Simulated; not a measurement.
# Lu5N: from a guess to a relaxed structure

The task: take a trial cell of Lu5N to zero force and stress.

Computed with an electronic-structure code (DFT PBE, scalar-relativistic, plane waves, PAW, unless a step's input says otherwise).

## (1) The system as given

It takes space group P6/mmm (No. 191, hexagonal). Conventional cell: a = 4.436 Å, b = 4.436 Å, c = 9.128 Å, α = 90.00°, β = 90.00°, γ = 120.00°. Lu (site symmetry 3m) is surrounded by 4 Lu at 2.56 to 2.82 Å and 3 N at 2.92 Å. Lu (site symmetry 6/mmm) is surrounded by 18 Lu at 4.06 to 4.44 Å. N (site symmetry 6/mmm) is surrounded by 12 Lu at 2.92 Å.

As a file:

```
CELL_PARAMETERS angstrom
4.43620 0.00000 0.00000
-2.21810 3.84186 0.00000
0.00000 0.00000 9.12807
ATOMIC_POSITIONS crystal
Lu 0.33333 0.66667 0.15473
Lu 0.66667 0.33333 0.15473
Lu 0.66667 0.33333 0.84527
Lu 0.33333 0.66667 0.84527
Lu 0.00000 0.00000 0.50000
N 0.00000 0.00000 0.00000
```

A structure generator made this guess: random cell by space group and Wyckoff sites (P6/mmm, No. 191). The dimensions are guesses.

## (2) The guess as it stands, on a coarse mesh

input.yaml

```yaml
crystal:
  lattice:
    - [4.43619976, 0.0, 0.0]
    - [-2.21809988, 3.84186169, 0.0]
    - [0.0, 0.0, 9.12807039]
  atoms:
    - { symbol: Lu, position: [0.33333333, 0.66666667, 0.15472703] }
    - { symbol: Lu, position: [0.66666667, 0.33333333, 0.15472703] }
    - { symbol: Lu, position: [0.66666667, 0.33333333, 0.84527297] }
    - { symbol: Lu, position: [0.33333333, 0.66666667, 0.84527297] }
    - { symbol: Lu, position: [0.0, 0.0, 0.5] }
    - { symbol: "N", position: [0.0, 0.0, 0.0] }
basis:
  ecutwfc: 420
kpoints:
  mp_grid: { grid: [6, 6, 2] }
hamiltonian:
  xc: pbe
scf:
  occupations: { method: gaussian, width: 0.1 }
  lower_state_search: "off"
output:
  forces: true
  stress: true
  eigenvalues: true
```

The run is started by

```
$ dft run input.yaml --threads 1 --pin off --max-ram 2560MiB --backend cpu --events-out ev --progress --plain --runs-dir out
```

Standard output (excerpt; [...] marks lines left out):

```text
Warning: RAYON_NUM_THREADS=1 ignored (pool sized by the plan → 1); use --threads N
[...]
Pseudopotentials: kind: paw
Pseudopotential: Lu, paw, valence charge 25, recommended cutoff 420 eV (normal), Lu.paw
Pseudopotential: N, paw, valence charge 5, recommended cutoff 420 eV (normal), N.paw
Functional definition: PBE
[...]
Crystal: 6 atoms, lattice volume = 155.572 Å³
Basis set: ecut = 420 eV, 3025 PW (Γ), exchange–correlation on 60×60×128 points (8 copies of the dense FFT grid, shifted against one another)
Bands: 78, of which v1, the nominal top of the filled ones, is band 65 counted from 1 (64 counted from 0)
Symmetry: 24 space group operations
Space group: P6/mmm (ITA 191), of the structure as read, at distance tolerance 5.4e-5 Å
k-points: 14 of 72
[...]
SCF iter   1: F=—  HF=-74035.547587 eV  |F-HF|=—  |Δ(HF+E_count)|=         —  Δρ=8.97e-3  dr2=8.44e-1  ethr=1.77e-3  ⟨swp⟩=5.7  Hψ=4691  notcnv=0
[...]
SCF iter  11: F=-74035.479620 eV  HF=-74035.479620 eV  |F-HF|=2.54e-8  |Δ(HF+E_count)|=   1.64e-8  Δρ=3.24e-6  dr2=2.57e-8  ethr=7.69e-11  ⟨swp⟩=13.4  Hψ=6891  notcnv=0
[...]
SCF converged after 11 iterations
Free energy (F): -74035.479620 eV
[...]
E sigma→0 (E₀):  -74035.450304 eV
Entropy (-TS):   -0.058632 eV (-9.772 meV/atom)
Fermi energy:    13.036040 eV
[...]
--- Forces (eV/Å), atoms counted from 1 ---
  atom   1  Lu    -0.00000000     0.00000000     0.85228632
  atom   2  Lu     0.00000000    -0.00000000     0.85228632
  atom   3  Lu     0.00000000    -0.00000000    -0.85228632
  atom   4  Lu    -0.00000000     0.00000000    -0.85228632
  atom   5  Lu     0.00000000    -0.00000000     0.00000000
  atom   6  N      0.00000000    -0.00000000     0.00000000
[...]
--- Stress (GPa, compression-positive) ---
       10.318515       0.000000       0.000000
        0.000000      10.318515       0.000000
        0.000000       0.000000      -7.241445
  P = ⅓ Tr σ = 4.4652 GPa (44.652 kbar)
--- Band table (eV; the first three rows and the last of 14) ---
[...]
```

Wall time 12 s (1 thread of Arm Neoverse V2, shared host); peak memory 0.46 GiB.

Read-out: pressure 4.5 GPa, largest force 0.85 eV/Å, gap on this mesh none (metal). A guess like this is first relaxed loosely on the coarse mesh.

## (3) A loose first relaxation

input.yaml: that of step 2 with these lines changed.

```diff
@@ -25 +25,6 @@
   eigenvalues: true
+relax:
+  adjacent_minimum: "off"
+  f_tol: 0.04
+  max_steps: 70
+  cell: { stress_tol: 0.4 }
```

The run is started by

```
$ dft run input.yaml --threads 1 --pin off --max-ram 2560MiB --backend cpu --events-out ev --progress --plain --runs-dir out
```

Standard output:

```text
Warning: RAYON_NUM_THREADS=1 ignored (pool sized by the plan → 1); use --threads N
Engine: dft, aarch64-unknown-linux-gnu
[... 4 set-up lines as earlier in the session ...]
  parameter kappa = 0.804
  parameter beta = 0.06672455060314922
  exchange = pbe_x(kappa = kappa, mu = beta*pi^2/3)
  correlation = pbe_c(beta = beta)
Crystal: 6 atoms, lattice volume = 155.572 Å³
Basis set: ecut = 420 eV, 3025 PW (Γ), exchange–correlation on 60×60×128 points (8 copies of the dense FFT grid, shifted against one another)
Bands: 78, of which v1, the nominal top of the filled ones, is band 65 counted from 1 (64 counted from 0)
[... 2 set-up lines as earlier in the session ...]
k-points: 14 of 72
Non-local potential: Lu, projectors of the file, l = 0: 3, l = 1: 2, l = 2: 2, l = 3: 3
Non-local potential: N, projectors of the file, l = 0: 2, l = 1: 2, l = 2: 1
PAW form: soft (Blöchl's): semilocal exchange-correlation on the pseudo side does not see the compensation charge
PAW one-centre angular grid: Lu, 590 points (default); XC on 64 Gauss nodes
PAW one-centre angular grid: N, 110 points (default); XC on 64 Gauss nodes
Initial density: superposition of atomic densities (neutral atoms: chi_scale 0, normalization atom), corrected by the library's trained network
Initial wavefunctions: pseudopotential atomic-orbital guess
Functional: x = pbe(κ = 0.804, μ = 0.2195149727645171), c = pbe(β = 0.06672455060314922)
SCF iter   1: F=—  HF=-74035.547587 eV  |F-HF|=—  |Δ(HF+E_count)|=         —  Δρ=8.97e-3  dr2=8.44e-1  ethr=1.77e-3  ⟨swp⟩=5.7  Hψ=4691  notcnv=0
preconditioner: auto → Kerker (q_TF=auto, 2.648 Å⁻¹)  [metal: Δε(μ)=0.035 eV  Ē_g=12.314 eV  σ=0.100 eV  W_gap=0.19  n_scr=48 (ndim 8)  ℏωp=32.6 eV  f_vac=0.000  D(μ)=11.44/eV (n_scr^D=136)]
SCF iter   2: F=—  HF=-74035.504032 eV  |F-HF|=—  |Δ(HF+E_count)|=   4.36e-2  Δρ=4.89e-3  dr2=2.92e-1  ethr=6.49e-4  ⟨swp⟩=2.1  Hψ=2018  notcnv=0  defer=5
SCF iter   3: F=—  HF=-74035.494772 eV  |F-HF|=—  |Δ(HF+E_count)|=   9.26e-3  Δρ=2.26e-3  dr2=7.76e-3  ethr=2.25e-4  ⟨swp⟩=2.4  Hψ=1819  notcnv=0  defer=5
SCF iter   4: F=—  HF=-74035.480068 eV  |F-HF|=—  |Δ(HF+E_count)|=   1.47e-2  Δρ=1.25e-3  dr2=2.99e-3  ethr=5.97e-6  ⟨swp⟩=3.0  Hψ=2313  notcnv=0  defer=45
SCF iter   5: F=—  HF=-74035.479785 eV  |F-HF|=—  |Δ(HF+E_count)|=   2.83e-4  Δρ=5.66e-4  dr2=1.15e-3  ethr=2.30e-6  ⟨swp⟩=2.7  Hψ=1946  notcnv=0  defer=45
SCF iter   6: F=—  HF=-74035.479667 eV  |F-HF|=—  |Δ(HF+E_count)|=   1.18e-4  Δρ=1.95e-4  dr2=9.09e-5  ethr=8.81e-7  ⟨swp⟩=2.0  Hψ=1686  notcnv=0  defer=45
SCF iter   7: F=—  HF=-74035.479659 eV  |F-HF|=—  |Δ(HF+E_count)|=   7.80e-6  Δρ=1.65e-4  dr2=4.64e-5  ethr=6.99e-8  ⟨swp⟩=3.4  Hψ=2590  notcnv=0  defer=45
SCF iter   8: F=—  HF=-74035.479628 eV  |F-HF|=—  |Δ(HF+E_count)|=   3.10e-5  Δρ=7.11e-5  dr2=6.34e-6  ethr=3.57e-8  ⟨swp⟩=3.0  Hψ=2325  notcnv=0  defer=45
SCF iter   9: F=—  HF=-74035.479620 eV  |F-HF|=—  |Δ(HF+E_count)|=   7.68e-6  Δρ=1.82e-5  dr2=1.37e-6  ethr=4.87e-9  ⟨swp⟩=3.6  Hψ=2725  notcnv=0  defer=45
SCF iter  10: F=—  HF=-74035.479620 eV  |F-HF|=—  |Δ(HF+E_count)|=   3.59e-7  Δρ=8.34e-6  dr2=2.18e-7  ethr=1.06e-9  ⟨swp⟩=2.1  Hψ=1730  notcnv=0  defer=45
SCF iter  11: F=-74035.479620 eV  HF=-74035.479620 eV  |F-HF|=2.54e-8  |Δ(HF+E_count)|=   1.64e-8  Δρ=3.24e-6  dr2=2.57e-8  ethr=7.69e-11  ⟨swp⟩=13.4  Hψ=6891  notcnv=0
SCF 1 converged in 11 iterations: F = -74035.479620 eV  dr2 = 2.57e-8
relax step   1: F+E_penalty+E_count = -74035.47961977 eV  Δ(F+E_penalty+E_count) = +0.000e0 eV  max|allowed force component| = 8.523e-1 eV/Å  Δτ_max = 0.0000 Å  P = +4.465 GPa  Ω = 155.572 Å³  (11 SCF iters, dr2 threshold 1.00e-7 eV, accepted)
[... from here on, the SCF cycles and remarks between the steps are left out ...]
relax step   2: F+E_penalty+E_count = -74036.93146417 eV  Δ(F+E_penalty+E_count) = -1.452e0 eV  max|allowed force component| = 3.196e-1 eV/Å  Δτ_max = 0.1421 Å  P = +1.142 GPa  Ω = 162.226 Å³  energy of the carried Pulay correction = -4.298e-3 eV  (11 SCF iters, dr2 threshold 6.00e-7 eV, accepted)
relax step   3: F+E_penalty+E_count = -74037.70565853 eV  Δ(F+E_penalty+E_count) = -7.742e-1 eV  max|allowed force component| = 5.087e-1 eV/Å  Δτ_max = 0.0366 Å  P = +0.438 GPa  Ω = 162.127 Å³  energy of the carried Pulay correction = -4.236e-3 eV  (10 SCF iters, dr2 threshold 6.00e-7 eV, accepted)
relax step   4: F+E_penalty+E_count = -74038.35414197 eV  Δ(F+E_penalty+E_count) = -6.485e-1 eV  max|allowed force component| = 5.875e-1 eV/Å  Δτ_max = 0.0833 Å  P = -0.092 GPa  Ω = 159.414 Å³  energy of the carried Pulay correction = -2.504e-3 eV  (11 SCF iters, dr2 threshold 6.00e-7 eV, accepted)
relax step   5: F+E_penalty+E_count = -74038.96361142 eV  Δ(F+E_penalty+E_count) = -6.095e-1 eV  max|allowed force component| = 5.565e-1 eV/Å  Δτ_max = 0.1228 Å  P = +0.425 GPa  Ω = 152.375 Å³  energy of the carried Pulay correction = +2.131e-3 eV  (10 SCF iters, dr2 threshold 6.00e-7 eV, accepted)
relax step   6: F+E_penalty+E_count = -74039.61433671 eV  Δ(F+E_penalty+E_count) = -6.507e-1 eV  max|allowed force component| = 8.608e-1 eV/Å  Δτ_max = 0.0967 Å  P = +0.254 GPa  Ω = 147.979 Å³  energy of the carried Pulay correction = +5.135e-3 eV  (10 SCF iters, dr2 threshold 6.00e-7 eV, accepted)
relax step   7: F+E_penalty+E_count = -74040.33410350 eV  Δ(F+E_penalty+E_count) = -7.198e-1 eV  max|allowed force component| = 7.470e-1 eV/Å  Δτ_max = 0.1332 Å  P = +0.855 GPa  Ω = 142.159 Å³  energy of the carried Pulay correction = +9.250e-3 eV  (10 SCF iters, dr2 threshold 6.00e-7 eV, accepted)
relax step   8: F+E_penalty+E_count = -74040.89564489 eV  Δ(F+E_penalty+E_count) = -5.615e-1 eV  max|allowed force component| = 3.401e-1 eV/Å  Δτ_max = 0.1420 Å  P = -1.338 GPa  Ω = 147.419 Å³  energy of the carried Pulay correction = +5.525e-3 eV  (10 SCF iters, dr2 threshold 6.00e-7 eV, accepted)
relax step   9: F+E_penalty+E_count = -74040.99859205 eV  Δ(F+E_penalty+E_count) = -1.029e-1 eV  max|allowed force component| = 3.802e-2 eV/Å  Δτ_max = 0.0778 Å  P = -0.084 GPa  Ω = 144.864 Å³  energy of the carried Pulay correction = +7.318e-3 eV  (10 SCF iters, dr2 threshold 6.00e-7 eV, accepted)
relax step  10: F+E_penalty+E_count = -74041.00880847 eV  Δ(F+E_penalty+E_count) = -1.022e-2 eV  max|allowed force component| = 1.519e-1 eV/Å  Δτ_max = 0.0119 Å  P = -0.158 GPa  Ω = 145.173 Å³  energy of the carried Pulay correction = +7.099e-3 eV  (7 SCF iters, dr2 threshold 6.00e-7 eV, accepted)
relax step  11: F+E_penalty+E_count = -74041.00433514 eV  Δ(F+E_penalty+E_count) = +4.473e-3 eV  max|allowed force component| = 9.493e-2 eV/Å  Δτ_max = 0.0649 Å  P = -0.919 GPa  Ω = 148.042 Å³  energy of the carried Pulay correction = +5.092e-3 eV  (9 SCF iters, dr2 threshold 6.00e-7 eV, rejected (line search))
relax step  12: F+E_penalty+E_count = -74041.01490767 eV  Δ(F+E_penalty+E_count) = -6.099e-3 eV  max|allowed force component| = 1.253e-2 eV/Å  Δτ_max = 0.0324 Å  P = +0.374 GPa  Ω = 144.450 Å³  energy of the carried Pulay correction = +7.611e-3 eV  (13 SCF iters, accepted)
relax step  13: F+E_penalty+E_count = -74041.01641756 eV  Δ(F+E_penalty+E_count) = -1.510e-3 eV  max|allowed force component| = 6.812e-3 eV/Å  Δτ_max = 0.0090 Å  P = +0.064 GPa  Ω = 145.309 Å³  energy of the carried Pulay correction = +7.003e-3 eV  (8 SCF iters, dr2 threshold 6.00e-7 eV, accepted)
relax step  14: F+E_penalty+E_count = -74041.17538807 eV  Δ(F+E_penalty+E_count) = -1.590e-1 eV  max|allowed force component| = 3.947e-3 eV/Å  Δτ_max = 0.0000 Å  P = +1.294 GPa  Ω = 145.309 Å³  stress off target by 1.94e0 GPa  SCF on the basis re-selected at this cell (its energy is not comparable with the rows above)  (10 SCF iters)
relax step  15: F+E_penalty+E_count = -74041.20422864 eV  Δ(F+E_penalty+E_count) = -2.884e-2 eV  max|allowed force component| = 2.978e-2 eV/Å  Δτ_max = 0.0172 Å  P = +0.299 GPa  Ω = 148.756 Å³  energy of the carried Pulay correction = -2.162e-3 eV  (9 SCF iters, dr2 threshold 6.00e-7 eV, accepted)
relax step  16: F+E_penalty+E_count = -74041.20667724 eV  Δ(F+E_penalty+E_count) = -2.449e-3 eV  max|allowed force component| = 2.976e-2 eV/Å  Δτ_max = 0.0000 Å  P = +0.319 GPa  Ω = 148.756 Å³  stress off target by 3.79e-1 GPa  SCF on the basis re-selected at this cell (its energy is not comparable with the rows above)  (6 SCF iters)
basis re-selected at this cell: Δ(F+E_penalty+E_count) = -2.449e-3 eV, ΔP = +0.020 GPa vs the last step (what re-selecting the basis moved, of the pressure what is left beyond the Pulay correction that the steps carried, after the strain that the cell walked since its last selection, with what the two solves' SCF thresholds leave and, on support functions, any second-order correction that the steps lacked; it is no measure of the basis error at this ecutwfc). The dense FFT grid was sized anew with the basis: this SCF ran on 40×40×40 points, the steps before it on 36×36×40, so part of this shift can come from that change (see relax.cell in the input reference). This SCF's stress stands 3.79e-1 GPa from its target on what of the cell is left free (relax.cell.stress_tol is 4.00e-1 GPa) and its largest allowed force component is 2.98e-2 eV/Å (relax.f_tol is 4.00e-2 eV/Å): within both
SCF converged after 6 iterations
Free energy (F): -74041.206677 eV
Harris-Foulkes:  -74041.206677 eV  (|F-HF|=1.27e-9)
Internal energy: -74041.165850 eV  (E = F + TS)
E sigma→0 (E₀):  -74041.186264 eV
Entropy (-TS):   -0.040827 eV (-6.805 meV/atom)
Fermi energy:    13.804114 eV
--- Per-component energies (eV) ---
  E_band       = 9.301071
  E_kinetic    = 2216.227006
  E_local      = -34513.452925  (includes V_loc(G=0)·N_el)
  E_nonlocal   = 2932.503802
  E_hartree    = 14500.097207
  E_xc         = -1148.596625
  E_vxc        = -1364.630330  (∫ρ·V_xc dr)
  E_paw        = -36999.594703  (= ΣΔE_a)
  E_vpaw       = 1738.453656  (= ΣTr[D̂ρ^β])
  E_aug_tail   = 0.000247  (compensation charges beyond the density's cutoff)
  E_ewald      = -21028.349859
  E_smearing   = -0.040827  (= −TS)
  E_closure    = 0.000000  (closes the sum)
  Σ components = -74041.206677   (vs F -74041.206677, Δ=0.00e0)
--- Forces (eV/Å), atoms counted from 1 ---
  atom   1  Lu     0.00000000     0.00000000     0.02975718
  atom   2  Lu    -0.00000000    -0.00000000     0.02975718
  atom   3  Lu    -0.00000000    -0.00000000    -0.02975718
  atom   4  Lu     0.00000000     0.00000000    -0.02975718
  atom   5  Lu     0.00000000    -0.00000000     0.00000000
  atom   6  N      0.00000000    -0.00000000     0.00000000
  max |Σ_I F_I| component: 4.63e-18 eV/Å
--- Stress (GPa, compression-positive) ---
        0.379371      -0.000000       0.000000
        0.000000       0.379371       0.000000
        0.000000       0.000000       0.198050
  P = ⅓ Tr σ = 0.3189 GPa (3.189 kbar)
--- Band table (eV; the first three rows and the last of 14) ---
  k-point 0: bands = ["-42.5452", "-42.4899", "-42.4556", "-42.4369", "-42.4044", "-13.8729", "-13.7369", "-13.4871", "-13.4871", "-13.3254", "-13.3254", "-13.2223", "-13.2223", "-13.1141", "-12.9337", "-12.9337", "-12.9198", "-12.9198", "-12.6505", "-12.5747", "1.4828", "8.3440", "8.6102", "8.6331", "8.6331", "8.6479", "8.6533", "8.6538", "8.6674", "8.6712", "8.6712", "8.6889", "8.6889", "8.7024", "8.7024", "8.7119", "8.7457", "8.7461", "8.7461", "8.7575", "8.7575", "8.7609", "8.7609", "8.7623", "8.7654", "8.7657", "8.7682", "8.7942", "8.7942", "8.8041", "8.8041", "8.8129", "8.8129", "8.8155", "8.8170", "8.8175", "8.8181", "11.0489", "11.7389", "11.7389", "12.2843", "12.2843", "13.0338", "13.0973", "14.1642", "14.1642", "14.2443", "14.2861", "14.2861", "14.4756", "14.4756", "14.4964", "16.6013", "16.6013", "16.7686", "16.7686", "17.0461", "17.0461"]
[... 3 lines left out ...]
--- Relaxed structure (14 steps of the walk, 13 accepted, 2 SCFs on fresh bases) ---
  F+E_penalty+E_count = -74041.20667724 eV   max|allowed force component| = 2.976e-2 eV/Å   (the final SCF, on the basis selected at the relaxed cell)
  cell:  # Å, volume = 148.7565 Å³
    - [5.432293136817909, 1.0590498114365005e-33, 0.0]
    - [-2.7161465684089543, 4.704503857288164, 0.0]
    - [0.0, 0.0, 5.820748022992029]
  atoms:
    - { symbol: Lu, position: [0.3333333333333333, 0.6666666666666666, 0.25386144617238104] }
    - { symbol: Lu, position: [0.6666666666666666, 0.3333333333333333, 0.25386144617238104] }
    - { symbol: Lu, position: [0.6666666666666666, 0.3333333333333333, 0.746138553827619] }
    - { symbol: Lu, position: [0.3333333333333333, 0.6666666666666666, 0.746138553827619] }
    - { symbol: Lu, position: [-2.5437010011878557e-34, 1.5317537218242358e-35, 0.5] }
    - { symbol: N, position: [-3.5483869762019626e-34, -4.31676048877739e-35, -1.1402564190634867e-18] }
```

Run time: 4.4 min. Hardware: 1 thread of Arm Neoverse V2, shared host; peak memory 0.48 GiB.

Relaxation path:

```csv
step,energy from step 1 (eV/cell),largest force component (eV/Å),pressure (GPa),volume (Å³)
1,0.0000,0.8523,4.47,155.57
2,-1.4518,0.3196,1.14,162.23
3,-2.2260,0.5087,0.44,162.13
4,-2.8745,0.5875,-0.09,159.41
5,-3.4840,0.5565,0.42,152.38
6,-4.1347,0.8608,0.25,147.98
7,-4.8545,0.7470,0.86,142.16
8,-5.4160,0.3401,-1.34,147.42
9,-5.5190,0.0380,-0.08,144.86
10,-5.5292,0.1519,-0.16,145.17
11,-5.5247,0.0949,-0.92,148.04
12,-5.5353,0.0125,0.37,144.45
13,-5.5368,0.0068,0.06,145.31
14,-5.6958,0.0039,1.29,145.31
15,-5.7246,0.0298,0.30,148.76
16,-5.7271,0.0298,0.32,148.76
```

Step 1 is the start. Steps 14, 16 each repeat the geometry before them on a plane-wave basis chosen anew, so the energy can jump there without any move. Step 11 was tried and not accepted.

|  | before | after | change |
| --- | --- | --- | --- |
| a (Å) | 4.436 | 5.432 | +22.5 % |
| b (Å) | 4.436 | 5.432 | +22.5 % |
| c (Å) | 9.128 | 5.821 | -36.2 % |
| volume (Å³/atom) | 25.93 | 24.79 | -4.4 % |
| shortest distance (Å) | 2.561 | 2.865 | +11.9 % |
| space group (0.01 Å) | P6/mmm | P6/mmm | same |

Forces and stress were held to the start's 24 operations: a distortion of lower symmetry was not tested.

## (4) Coarse relaxation, continued

The end of the coarse run is made exact in the group found at a tolerance of 0.06 Å and reduced to its primitive cell.

input.yaml

```yaml
crystal:
  lattice:
    - [5.4322931368, 0.0, 0.0]
    - [-2.7161465684, 4.7045038573, 0.0]
    - [0.0, 0.0, 5.820748023]
  atoms:
    - { symbol: Lu, position: [0.3333333333, 0.6666666667, 0.2538614462] }
    - { symbol: Lu, position: [0.6666666667, 0.3333333333, 0.2538614462] }
    - { symbol: Lu, position: [0.6666666667, 0.3333333333, 0.7461385538] }
    - { symbol: Lu, position: [0.3333333333, 0.6666666667, 0.7461385538] }
    - { symbol: Lu, position: [0.0, 0.0, 0.5] }
    - { symbol: "N", position: [0.0, 0.0, 0.0] }
basis:
  ecutwfc: 420
kpoints:
  mp_grid: { grid: [6, 6, 4] }
hamiltonian:
  xc: pbe
scf:
  occupations: { method: gaussian, width: 0.1 }
  lower_state_search: "off"
output:
  forces: true
  stress: true
  eigenvalues: true
relax:
  adjacent_minimum: "off"
  f_tol: 0.04
  max_steps: 70
  cell: { stress_tol: 0.4 }
```

The run is started by

```
$ dft run input.yaml --threads 1 --pin off --max-ram 2560MiB --backend cpu --events-out ev --progress --plain --runs-dir out
```

Standard output (excerpt; [...] marks lines left out):

```text
[...]
relax step   4: F+E_penalty+E_count = -74041.11120142 eV  Δ(F+E_penalty+E_count) = -1.300e-3 eV  max|allowed force component| = 5.106e-4 eV/Å  Δτ_max = 0.0000 Å  P = +0.068 GPa  Ω = 150.656 Å³  stress off target by 1.17e-1 GPa  SCF on the basis re-selected at this cell (its energy is not [...]
SCF converged after 6 iterations
Free energy (F): -74041.111201 eV
[...]
E sigma→0 (E₀):  -74041.085750 eV
Entropy (-TS):   -0.050903 eV (-8.484 meV/atom)
Fermi energy:    13.650620 eV
[...]
--- Forces (eV/Å), atoms counted from 1 ---
  atom   1  Lu     0.00000000     0.00000000    -0.00051059
  atom   2  Lu     0.00000000    -0.00000000    -0.00051059
  atom   3  Lu     0.00000000    -0.00000000     0.00051059
  atom   4  Lu    -0.00000000     0.00000000     0.00051059
  atom   5  Lu     0.00000000     0.00000000     0.00000000
[...]
  P = ⅓ Tr σ = 0.0682 GPa (0.682 kbar)
--- Band table (eV; the first three rows and the last of 21) ---
[...]
--- Relaxed structure (3 steps of the walk, 2 accepted, 1 SCFs on fresh bases) ---
  F+E_penalty+E_count = -74041.11120142 eV   max|allowed force component| = 5.106e-4 eV/Å   (the final SCF, on the basis selected at the relaxed cell)
  cell:  # Å, volume = 150.6558 Å³
    - [5.456453662389638, 0.0, 0.0]
    - [-2.728226831194819, 4.725427486202065, 0.0]
    - [0.0, 0.0, 5.842977366619194]
  atoms:
    - { symbol: Lu, position: [0.33333333333333337, 0.6666666666666667, 0.2517258530277177] }
    - { symbol: Lu, position: [0.6666666666666667, 0.33333333333333337, 0.2517258530277177] }
    - { symbol: Lu, position: [0.6666666666666667, 0.33333333333333337, 0.7482741469722822] }
    - { symbol: Lu, position: [0.33333333333333337, 0.6666666666666667, 0.7482741469722822] }
    - { symbol: Lu, position: [8.623466596608191e-36, -4.7974222618251845e-37, 0.5] }
    - { symbol: N, position: [3.9099658640391366e-36, -3.9978518848543276e-36, 0.0] }
```

It took 75 s on 1 thread of Arm Neoverse V2, shared host; peak memory 0.51 GiB.

(Continued in part 2 of 2.)
